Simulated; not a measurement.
Runs of the program on BiS. It takes space group Pm-3m (No. 221, cubic). The conventional cell has a = 4.003 Å, b = 4.003 Å, c = 4.003 Å, α = 90.00°, β = 90.00°, γ = 90.00°. Around Bi (site symmetry m-3m) lie 8 S at 3.47 Å. Around S (site symmetry m-3m) lie 8 Bi at 3.47 Å. The cell was built by a generator and needn't be a form met in nature.

| task | level | cell | smearing | gap on the mesh (eV) | pressure (GPa) | relaxed volume (Å³/atom) |
| --- | --- | --- | --- | --- | --- | --- |
| relaxation of cell and atoms | BLYP+D4 | relaxed | fermi-dirac 0.05 eV | none | 0.0 | 23.24 |
| relaxation of cell and atoms | BLYP+D3(BJ) | relaxed | fermi-dirac 0.05 eV | none | 0.0 | (a) |
| single point | PBE | as given | gaussian 0.029 eV | none | -10.9 | - |
| single point | PBE | as given | gaussian 0.03 eV | none | -10.9 | - |

Alike in all rows: potentials or basis built-in PAW; no spin polarisation; k mesh 7 × 7 × 7; cutoff (eV) 420.

**Question.** Fill in the values left out.

**Answer.** (a) 22.84.

Caveats: spin-orbit coupling is left out, which moves the levels of the heavy elements; the volume moved by over 15 % (some runs); the plane-wave basis is chosen anew once the cell has moved, so the energies of steps on either side of that aren't comparable (some runs); pairwise dispersion overbinds metals, which lowers pressure and volume (some runs); the PAW data sets come from PBE, with cores solved anew for the run's functional, which leaves a small shift of forces and pressure (some runs).

A k mesh can miss the band edges, and the runs leave out spin-orbit coupling on Bi.

A gap of «none» marks a metal or a gap under the smearing width.

Wall time of the runs with 2 atoms in the input: PBE single point (2 runs), 0.45 to 0.55 s each; BLYP+D4 cell relaxation, 3 s; BLYP+D3(BJ) cell relaxation, 3.1 s. They ran on 2 threads of Intel Xeon 6975P-C (Granite Rapids). Launch command: `dft run input.yaml --threads 2 --pin off --max-ram 5632MiB --backend cpu --events-out ev --progress --plain --runs-dir out`. Each time covers all that its run computed. The hosts were shared with other jobs. The program was a development build.
